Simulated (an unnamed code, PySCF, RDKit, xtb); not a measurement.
**CH3AuS: a search for the lowest isomer**

Task: start from the formula CH3AuS, draw up candidate structures, narrow them down in stages, and characterise the one that lies lowest at 298.15 K.

Plan: many cheap relaxations first (GFN2-xTB), then density-functional screening, relaxation at B3LYP-D3(BJ)/def2-SVP, vibrations and a final energy. The numbers are computed, not measured.

3 further runs of the same task are left out: 3 set aside as unsound or not needed.

## 1. Drawing up candidates

A program enumerates the bonding patterns with one Lewis structure each (two rings at most, one unusual centre or charged pair), with their diastereomers. O–O, O–halogen and N–halogen bonds and N–N–N chains are not drawn. That gives 6 candidates.

| label | SMILES | spin |
| --- | --- | --- |
| c062 | C=[SH][Au] | singlet |
| c223 | S[CH2][Au] | singlet |
| c270 | [CH2+][Au-][SH] | singlet |
| c713 | C=[S+][AuH-] | singlet |
| c790 | C[S][Au] | singlet |
| c946 | [CH2]1[SH+][Au-]1 | singlet |

Candidates are built by distance geometry, with a force field where one applies, in up to four conformers (letters a to d). 6 starts with atoms placed at random are added, to find patterns that the rules miss.

## 2. Cheap relaxation of all starts

All 12 starts are relaxed the same way. One of them, c702 (atoms placed at random), in full:

The input, start.xyz:

```xyz
6
c702
C      0.372320    -1.080350    -0.536240
Au     0.088130     0.239310     0.708220
S     -0.452970    -1.789790     1.108250
H      1.811920     0.132380     0.588340
H      0.156800    -0.256860    -1.464190
H      1.488920    -1.519680     0.088470
```

On the command line:

```bash
$ xtb start.xyz --gfn 2 --opt
```

The log of the run, shortened:

```text
* xtb version 6.7.1
[...]
          :  # basis functions                  27          :
[...]
          :  # electrons                        24          :
[...]
          :  Hamiltonian                  GFN2-xTB          :
[...]
          :  net charge                          0          :
          :  unpaired electrons                  0          :
[...]
   *** convergence criteria satisfied after 13 iterations ***
[...]
   *** GEOMETRY OPTIMIZATION CONVERGED AFTER 48 ITERATIONS ***
[...]
   *** convergence criteria satisfied after 3 iterations ***
[...]
         ::                     SUMMARY                     ::
         :::::::::::::::::::::::::::::::::::::::::::::::::::::
         :: total energy             -10.751329247802 Eh    ::
         :: gradient norm              0.000453635689 Eh/a0 ::
         :: HOMO-LUMO gap              1.495039962982 eV    ::
         ::.................................................::
         :: SCC energy               -10.821446174047 Eh    ::
         :: -> isotropic ES            0.022956511872 Eh    ::
         :: -> anisotropic ES          0.002005434328 Eh    ::
         :: -> anisotropic XC          0.008234594126 Eh    ::
         :: -> dispersion             -0.004067149074 Eh    ::
         :: repulsion energy           0.070116926245 Eh    ::
         :: add. restraining           0.000000000000 Eh    ::
         :: total charge              -0.000000000000 e     ::
         :::::::::::::::::::::::::::::::::::::::::::::::::::::
[...]
        12        2.0000           -0.3867448             -10.5239 (HOMO)
        13                         -0.3318030              -9.0288 (LUMO)
[...]
     #   Z          covCN         q      C6AA      α(0)
     1   6 C        3.762    -0.008    20.773     6.497
     2  79 Au       2.801     0.366   265.268    31.200
     3  16 S        1.914    -0.220   150.429    20.643
     4   1 H        0.928    -0.264    17.186     6.483
     5   1 H        0.925     0.063     2.162     2.299
     6   1 H        0.925     0.063     2.162     2.299
[...]
     #   Z sym  total        # sym  WBO       # sym  WBO       # sym  WBO
 ---------------------------------------------------------------------------
     1   6 C    3.969 --     3 S    1.516     5 H    0.976     6 H    0.976
                             2 Au   0.480
     2  79 Au   1.721 --     4 H    0.806     1 C    0.480     3 S    0.433
     3  16 S    2.084 --     1 C    1.516     2 Au   0.433     4 H    0.101
     4   1 H    0.930 --     2 Au   0.806     3 S    0.101
     5   1 H    0.996 --     1 C    0.976
     6   1 H    0.996 --     1 C    0.976
 ---------------------------------------------------------------------------
[...]
molecular dipole:
                 x           y           z       tot (Debye)
 q only:       -0.042      -0.312      -0.521
   full:       -0.268      -0.586      -0.717       2.450
molecular quadrupole (traceless):
[...]
          | TOTAL ENERGY              -10.751329247802 Eh   |
          | GRADIENT NORM               0.000453635689 Eh/α |
          | HOMO-LUMO GAP               1.495039962982 eV   |
           -------------------------------------------------
[...]
```

## 3. What the search left

11 of the 12 relaxations converged; 1 ended on a minimum already found. 10 distinct structures remain:

| label | start | SMILES after | spin | energy (kcal/mol) | note |
| --- | --- | --- | --- | --- | --- |
| c790a | drawn | C[S][Au] | singlet | 0.0 |  |
| c702 | random | [CH2]1[S][AuH]1 ‡ | singlet | 18.2 |  |
| c713a | drawn | [CH2][S][AuH] ‡ | singlet | 23.9 |  |
| c946a | drawn | S[CH2][Au] | singlet | 25.2 | bonds changed |
| c136 | random | [SH][CH][AuH] ‡ | singlet | 49.7 |  |
| c192 | random | [CH]1[SH][AuH]1 ‡ | singlet | 56.7 |  |
| c347 | random | [CH2][Au][SH] ‡ | singlet | 61.9 |  |
| c261 | random | [CH]1[SH][AuH]1 ‡ | singlet | 62.3 |  |
| c062a | drawn | C=[SH][Au] | singlet | 65.3 |  |
| c531 | random | [H][H].[S][C][AuH] ‡ | singlet | 69.5 | fell apart |

‡ marks the bonded skeleton alone, with all bonds drawn single: no Lewis structure was assigned that passes a check against the bond lengths.

## 4. Single points on the low minima

A choice of the minima (the low ones first, few conformers of a pattern, up to a cap) and the lowest that fell apart get a single point at r2SCAN-D4/def2-SVP on the tight-binding geometry. The lowest singlets are also tried as triplets at the same geometry (label ending in t). The first, c790a:

The input, input.yaml:

```yaml
crystal:
  periodic: [false, false, false]
  atoms:
    - symbol: C
      position_ang: [0.980670, 0.346440, -1.587304]
    - symbol: Au
      position_ang: [3.316989, -0.165485, 0.601607]
    - symbol: S
      position_ang: [1.962442, -1.076151, -1.013478]
    - symbol: H
      position_ang: [0.397934, 0.755497, -0.768124]
    - symbol: H
      position_ang: [1.630857, 1.103660, -2.014323]
    - symbol: H
      position_ang: [0.317286, -0.044693, -2.353055]
basis:
  gaussian:
    orbitals: def2-SVP
hamiltonian:
  xc: r2scan
  dispersion: d4
scf:
  lower_state_search: "off"
```

On the command line:

```bash
$ dft run input.yaml --threads 1 --pin off --max-ram 2610MiB --events-out events.jsonl --progress --plain --runs-dir runs
```

The log of the run, shortened:

```text
Warning: RAYON_NUM_THREADS=1 ignored (pool sized by the plan → 1); use --threads N
Functional definition: r2SCAN
  name "r2SCAN"
[...]
857 factors; their error is unknown
[...]
mean field -15610.88644996 eV, -573.6894955970 hartree, gradient 3.3e-6 eV, S^2 0.000000; 0 other end points of the search recorded, 0 dependent functions left out
reference -15610.88646112 eV, -573.6894960073 hartree; 22, 22 occupied and 57, 57 virtual orbitals, 857 factors
Total energy: -15610.91537363 eV, -573.6905585225 hartree
Checks for a lower state left out: stability, starts, cluster_reference, orbital_swaps, neighbouring_geometries, increment
```

Wall time 4.8 s (1 thread of Intel Xeon at 2.50GHz (Skylake/Cascade Lake), shared host).

Relative energies in kcal/mol, each column from its lowest structure that stays in one piece:

| label | SMILES | spin | GFN2-xTB | r2SCAN-D4/def2-SVP |
| --- | --- | --- | --- | --- |
| c790a | C[S][Au] | singlet | 0.0 | 0.0 |
| c946a | S[CH2][Au] | singlet | 25.2 | 11.9 |
| c713a | [CH2][S][AuH] ‡ | singlet | 23.9 | 20.6 |
| c702 | [CH2]1[S][AuH]1 ‡ | singlet | 18.2 | 25.4 |
| c790at | C[S][Au] | triplet | – | 32.1 |
| c531 | [H][H].[S][C][AuH] ‡ | singlet | 69.5 | 56.1 |
| c946at | S[CH2][Au] | triplet | – | 65.9 |
| c713at | [CH2][S][AuH] ‡ | triplet | – | 70.8 |

‡ marks the bonded skeleton alone, with all bonds drawn single: no Lewis structure was assigned that passes a check against the bond lengths.

## 5. Relaxing the best candidates

3 candidates are relaxed at B3LYP-D3(BJ)/def2-SVP (chosen among the lowest in one piece). The first, c790a:

The input, input.yaml:

```yaml
crystal:
  periodic: [false, false, false]
  atoms:
    - {symbol: C, position_ang: [0.980670, 0.346440, -1.587304]}
    - {symbol: Au, position_ang: [3.316989, -0.165485, 0.601607]}
    - {symbol: S, position_ang: [1.962442, -1.076151, -1.013478]}
    - {symbol: H, position_ang: [0.397934, 0.755497, -0.768124]}
    - {symbol: H, position_ang: [1.630857, 1.103660, -2.014323]}
    - {symbol: H, position_ang: [0.317286, -0.044693, -2.353055]}
basis:
  gaussian:
    orbitals: def2-SVP
hamiltonian:
  xc: {name: B3LYP}
  dispersion: d3bj
scf:
  lower_state_search: "off"
relax:
  f_tol: 0.003
```

On the command line:

```bash
$ dft run input.yaml --threads 1 --pin off --max-ram 2610MiB --events-out events.jsonl --progress --plain --runs-dir runs
```

The log of the run, shortened:

```text
Warning: RAYON_NUM_THREADS=1 ignored (pool sized by the plan → 1); use --threads N
[...]
Functional definition: B3LYP
  name "B3LYP"
[...]
866 factors; integrals over basis functions are off by at most 2.2e-4 eV
[...]
mean field -15612.58056794 eV, -573.7517532844 hartree, gradient 5.6e-6 eV, S^2 0.000000; 0 other end points of the search recorded, 0 dependent functions left out
[...]
reference -15612.58079064 eV, -573.7517614688 hartree; 22, 22 occupied and 57, 57 virtual orbitals, 866 factors
relax step   1: F+E_penalty+E_count = -15612.83841660 eV  Δ(F+E_penalty+E_count) = +0.000e0 eV  max|allowed force component| = 3.903e-1 eV/Å  Δτ_max = 0.0000 Å  (15 SCF iters, accepted)
[...]
relax step   4: F+E_penalty+E_count = -15612.85627711 eV  Δ(F+E_penalty+E_count) = -3.118e-5 eV  max|allowed force component| = 7.402e-3 eV/Å  Δτ_max = 0.0056 Å  (15 SCF iters, accepted)
[...]
relax step   5: F+E_penalty+E_count = -15612.85628845 eV  Δ(F+E_penalty+E_count) = -1.134e-5 eV  max|allowed force component| = 1.558e-3 eV/Å  Δτ_max = 0.0019 Å  (14 SCF iters, accepted)
Total energy: -15612.85651139 eV, -573.7618940192 hartree
Atom 0 at     0.988375     0.348539    -1.578522 Å, force    -0.000956     0.001558    -0.000120 eV/Å
Atom 1 at     3.334971    -0.188792     0.608042 Å, force     0.000735     0.000178     0.000662 eV/Å
Atom 2 at     1.972339    -1.083321    -1.000889 Å, force    -0.000131    -0.000996    -0.000553 eV/Å
Atom 3 at     0.370540     0.776366    -0.777703 Å, force    -0.000178    -0.000020    -0.000204 eV/Å
Atom 4 at     1.616871     1.127765    -2.030056 Å, force    -0.000019    -0.000348    -0.000016 eV/Å
Atom 5 at     0.323081    -0.061290    -2.355550 Å, force     0.000548    -0.000371     0.000231 eV/Å
Dipole moment:     0.027168     0.347537     0.124824 e Å
Checks for a lower state left out: stability, starts, cluster_reference, orbital_swaps, neighbouring_geometries, increment
```

Wall time 23 s (1 thread of Intel Xeon at 2.50GHz (Skylake/Cascade Lake), shared host).

Energy change by step (eV): 0.0000, -0.0169, -0.0178, -0.0179, -0.0179.

After the run. Bond lengths: C1–S3 1.831 Å, Au2–S3 2.290 Å, C1–H4 1.098 Å, C1–H5 1.098 Å, C1–H6 1.102 Å. Angles: C1–S3–Au2 103.6°, S3–C1–H4 112.1°, S3–C1–H5 112.2°, S3–C1–H6 104.8°, H4–C1–H5 110.2°, H4–C1–H6 108.6°, H5–C1–H6 108.6°.

## 6. Ranking at B3LYP-D3(BJ)/def2-SVP

| label | spin | r2SCAN-D4/def2-SVP (kcal/mol) | B3LYP-D3(BJ)/def2-SVP, relaxed (kcal/mol) | time |
| --- | --- | --- | --- | --- |
| c790a | singlet | 0.0 | 0.0 | 23 s |
| c946a | singlet | 11.9 | 12.2 | 35 s |
| c713a | singlet | 20.6 | 15.8 | 89 s |

c790a: Bond lengths: C1–S3 1.831 Å, Au2–S3 2.290 Å, C1–H4 1.098 Å, C1–H5 1.098 Å, C1–H6 1.102 Å. Angles: C1–S3–Au2 103.6°, S3–C1–H4 112.1°, S3–C1–H5 112.2°, S3–C1–H6 104.8°, H4–C1–H5 110.2°, H4–C1–H6 108.6°, H5–C1–H6 108.6°.

c946a: Bond lengths: C1–Au2 2.050 Å, C1–S3 1.800 Å, C1–H4 1.098 Å, C1–H5 1.099 Å, S3–H6 1.353 Å. Angles: Au2–C1–S3 116.1°, Au2–C1–H4 105.8°, Au2–C1–H5 105.5°, S3–C1–H4 112.1°, S3–C1–H5 107.1°, C1–S3–H6 97.3°, H4–C1–H5 110.0°.

c713a: Bond lengths: C1–S3 1.620 Å, Au2–S3 2.451 Å, C1–H4 1.097 Å, C1–H5 1.098 Å, Au2–H6 1.591 Å. Angles: C1–S3–Au2 108.0°, S3–C1–H4 122.7°, S3–C1–H5 120.0°, S3–Au2–H6 179.0°, H4–C1–H5 117.3°.

## 7. Are they minima? Harmonic frequencies

The lowest few in one piece go on as finalists. Harmonic vibrations at B3LYP-D3(BJ)/def2-SVP test each finalist and give the zero-point energy and the thermal terms. The first, c790a:

The input, input.yaml:

```yaml
crystal:
  periodic: [false, false, false]
  atoms:
    - {symbol: C, position_ang: [0.988375, 0.348539, -1.578522]}
    - {symbol: Au, position_ang: [3.334971, -0.188792, 0.608042]}
    - {symbol: S, position_ang: [1.972339, -1.083321, -1.000889]}
    - {symbol: H, position_ang: [0.370540, 0.776366, -0.777703]}
    - {symbol: H, position_ang: [1.616871, 1.127765, -2.030056]}
    - {symbol: H, position_ang: [0.323081, -0.061290, -2.355550]}
basis:
  gaussian:
    orbitals: def2-SVP
hamiltonian:
  xc: {name: B3LYP}
  dispersion: d3bj
scf:
  lower_state_search: "off"
phonons: {}
```

On the command line:

```bash
$ dft run input.yaml --threads 1 --pin off --max-ram 2610MiB --events-out events.jsonl --progress --plain --runs-dir runs
```

The log of the run, shortened:

```text
Warning: RAYON_NUM_THREADS=1 ignored (pool sized by the plan → 1); use --threads N
[... 2 set-up lines as earlier in the session ...]
[...]
866 factors; integrals over basis functions are off by at most 2.3e-4 eV
[...]
mean field -15612.60025200 eV, -573.7524766604 hartree, gradient 5.6e-6 eV, S^2 0.000000; 0 other end points of the search recorded, 0 dependent functions left out
[...]
reference -15612.60047496 eV, -573.7524848540 hartree; 22, 22 occupied and 57, 57 virtual orbitals, 866 factors
[...]
866 factors; integrals over basis functions are off by at most 2.3e-4 eV
mean field -15612.60007751 eV, -573.7524702481 hartree, gradient 1.3e-6 eV, S^2 0.000000; 0 other end points of the search recorded, 0 dependent functions left out
[...]
reference -15612.60030043 eV, -573.7524784401 hartree; 22, 22 occupied and 57, 57 virtual orbitals, 866 factors
[...]
866 factors; integrals over basis functions are off by at most 2.3e-4 eV
[...]
reference -15612.60043313 eV, -573.7524833169 hartree; 22, 22 occupied and 57, 57 virtual orbitals, 866 factors
Total energy: -15612.85651224 eV, -573.7618940505 hartree
Atom 0 at     0.988375     0.348539    -1.578522 Å, force    -0.000974     0.001567    -0.000106 eV/Å
Atom 1 at     3.334971    -0.188792     0.608042 Å, force     0.000734     0.000177     0.000661 eV/Å
Atom 2 at     1.972339    -1.083321    -1.000889 Å, force    -0.000128    -0.000999    -0.000555 eV/Å
Atom 3 at     0.370540     0.776366    -0.777703 Å, force    -0.000169    -0.000025    -0.000218 eV/Å
Atom 4 at     1.616871     1.127765    -2.030056 Å, force    -0.000017    -0.000349    -0.000017 eV/Å
Atom 5 at     0.323081    -0.061290    -2.355550 Å, force     0.000553    -0.000372     0.000234 eV/Å
Dipole moment:     0.027168     0.347537     0.124824 e Å
Vibrations: 168.46 177.55 340.36 691.94 952.38 956.50 1326.07 1431.98 1458.68 3037.37 3132.31 3157.61 cm⁻¹, zero-point energy 1.043403 eV
Checks for a lower state left out: stability, starts, cluster_reference, orbital_swaps, neighbouring_geometries, increment
```

Run time: 3.1 min. Hardware: 1 thread of Intel Xeon at 2.50GHz (Skylake/Cascade Lake), shared host.

## 8. Zero-point energy and free-energy terms

At 298.15 K and 1 atm, ideal gas, rigid rotor and harmonic oscillator:

| label | SMILES | spin | point group | lowest mode (cm⁻¹) | zero-point (kcal/mol) | G − E (kcal/mol) |
| --- | --- | --- | --- | --- | --- | --- |
| c790a | C[S][Au] | singlet | Cs | 168 | 24.1 | 5.2 |
| c946a | S[CH2][Au] | singlet | C1 | 172 | 22.7 | 3.6 |
| c713a | [CH2][S][AuH] ‡ | singlet | Cs | 147 | 21.1 | 2.2 |

Chiral structures get −RT ln 2 for their mirror image.

‡ marks the bonded skeleton alone, with all bonds drawn single: no Lewis structure was assigned that passes a check against the bond lengths.

## 9. The final energy

Single points at CCSD(T)/def2-TZVP on the refined geometries decide the order.

c790a, CCSD(T)/def2-TZVP:

input.yaml: that of step 7 with these lines changed.

```diff
@@ -11,8 +11,5 @@
   gaussian:
-    orbitals: def2-SVP
-hamiltonian:
-  xc: {name: B3LYP}
-  dispersion: d3bj
-scf:
-  lower_state_search: "off"
-phonons: {}
+    orbitals: def2-TZVP
+correlation:
+  method: ccsd_t
+  frozen_orbitals: {C: 1, S: 5, Au: 0, H: 0}
```

On the command line:

```bash
$ dft run input.yaml --threads 1 --pin off --max-ram 2610MiB --events-out events.jsonl --progress --plain --runs-dir runs
```

The log of the run, shortened:

```text
Warning: RAYON_NUM_THREADS=1 ignored (pool sized by the plan → 1); use --threads N
Functional definition: HF
  name "HF"
[...]
940 factors; integrals over basis functions are off by at most 1.1e-3 eV
[...]
mean field -15564.01953544 eV, -571.9671682562 hartree, gradient 6.1e-6 eV, S^2 0.000000; 2 other end points of the search recorded, 0 dependent functions left out
6 core orbitals not correlated: weight in the atoms' cores, before any rotation towards them, 1.000 or more for the frozen orbitals, at most 0.000 for the correlated occupied ones
reference -15564.01953544 eV, -571.9671682562 hartree; 16, 16 occupied and 104, 104 virtual orbitals, 940 factors
second order -20.94527736 eV of doubles, -0.00000000 eV of singles
cycle   1  -19.98157697 eV  change    9.6e-1 eV  update   1.5e-1
[...]
cycle  13  -20.81295618 eV  change    9.3e-6 eV  update   8.7e-6
perturbative correction -0.77546372 eV, -0.0284977662 hartree
Total energy: -15585.60795534 eV, -572.7605280543 hartree
```

Wall time 66 s (1 thread of Intel Xeon at 2.50GHz (Skylake/Cascade Lake), shared host); peak memory 0.77 GiB.

## 10. c946a at CCSD(T)/def2-TZVP

The input, input.yaml:

```yaml
crystal:
  periodic: [false, false, false]
  atoms:
    - {symbol: C, position_ang: [1.442453, 0.594285, -1.098913]}
    - {symbol: Au, position_ang: [2.681585, 0.225728, 0.492542]}
    - {symbol: S, position_ang: [1.519753, -0.589246, -2.452347]}
    - {symbol: H, position_ang: [0.431701, 0.675718, -0.678663]}
    - {symbol: H, position_ang: [1.761291, 1.565977, -1.500710]}
    - {symbol: H, position_ang: [0.860734, -1.597697, -1.837276]}
basis:
  gaussian: {orbitals: def2-TZVP}
correlation: {method: ccsd_t, frozen_orbitals: {C: 1, S: 5, Au: 0, H: 0}}
```

On the command line:

```bash
$ dft run input.yaml --threads 1 --pin off --max-ram 2610MiB --events-out events.jsonl --progress --plain --runs-dir runs
```

The log of the run, shortened:

```text
Warning: RAYON_NUM_THREADS=1 ignored (pool sized by the plan → 1); use --threads N
[... 2 set-up lines as earlier in the session ...]
[...]
944 factors; integrals over basis functions are off by at most 1.2e-3 eV
[...]
mean field -15563.06544871 eV, -571.9321062154 hartree, gradient 6.2e-6 eV, S^2 0.000000; 1 other end points of the search recorded, 0 dependent functions left out
6 core orbitals not correlated: weight in the atoms' cores, before any rotation towards them, 1.000 or more for the frozen orbitals, at most 0.000 for the correlated occupied ones
reference -15563.06544871 eV, -571.9321062154 hartree; 16, 16 occupied and 104, 104 virtual orbitals, 944 factors
second order -21.51802236 eV of doubles, -0.00000000 eV of singles
cycle   1  -20.32207890 eV  change     1.2e0 eV  update   1.5e-1
[...]
cycle  13  -21.22348252 eV  change    6.7e-6 eV  update   8.3e-6
perturbative correction -0.81904070 eV, -0.0300991904 hartree
Total energy: -15585.10797193 eV, -572.7421540027 hartree
```

Wall time 54 s (1 thread of Intel Xeon at 2.50GHz (Skylake/Cascade Lake), shared host); peak memory 0.77 GiB.

For c713a the log finds that unrestricted Hartree-Fock orbitals lie lower, a sign to watch the closed-shell reference there.

## 11. Free energies and the winner

Energies in kcal/mol from c790a; G adds the thermal terms to the CCSD(T)/def2-TZVP energy. The columns left of the relaxed level are at the tight-binding geometries.

| label | SMILES | spin | GFN2-xTB | r2SCAN-D4/def2-SVP | B3LYP-D3(BJ)/def2-SVP | HF/def2-TZVP | MP2/def2-TZVP | CCSD(T)/def2-TZVP | G | share at equilibrium | T1 |
| --- | --- | --- | --- | --- | --- | --- | --- | --- | --- | --- | --- |
| c790a | C[S][Au] | singlet | 0.0 | 0.0 | 0.0 | 0.0 | 0.0 | 0.0 | 0.0 | 100.0 % | 0.027 |
| c946a | S[CH2][Au] | singlet | 25.2 | 11.9 | 12.2 | 22.0 | 8.8 | 11.5 | 9.9 | < 0.1 % | 0.026 |
| c713a | [CH2][S][AuH] ‡ | singlet | 23.9 | 20.6 | 15.8 | 23.0 | 11.7 | 13.7 | 10.7 | < 0.1 % | 0.021 |

‡ marks the bonded skeleton alone, with all bonds drawn single: no Lewis structure was assigned that passes a check against the bond lengths.

Lowest found: c790a, `C[S][Au]`, a singlet of point group Cs. Bond lengths: C1–S3 1.831 Å, Au2–S3 2.290 Å, C1–H4 1.098 Å, C1–H5 1.098 Å, C1–H6 1.102 Å. Angles: C1–S3–Au2 103.6°, S3–C1–H4 112.1°, S3–C1–H5 112.2°, S3–C1–H6 104.8°, H4–C1–H5 110.2°, H4–C1–H6 108.6°, H5–C1–H6 108.6°.

```xyz
6

C     0.9884    0.3485   -1.5785
Au    3.3350   -0.1888    0.6080
S     1.9723   -1.0833   -1.0009
H     0.3705    0.7764   -0.7777
H     1.6169    1.1278   -2.0301
H     0.3231   -0.0613   -2.3556
```

[end of part 1 of 2]
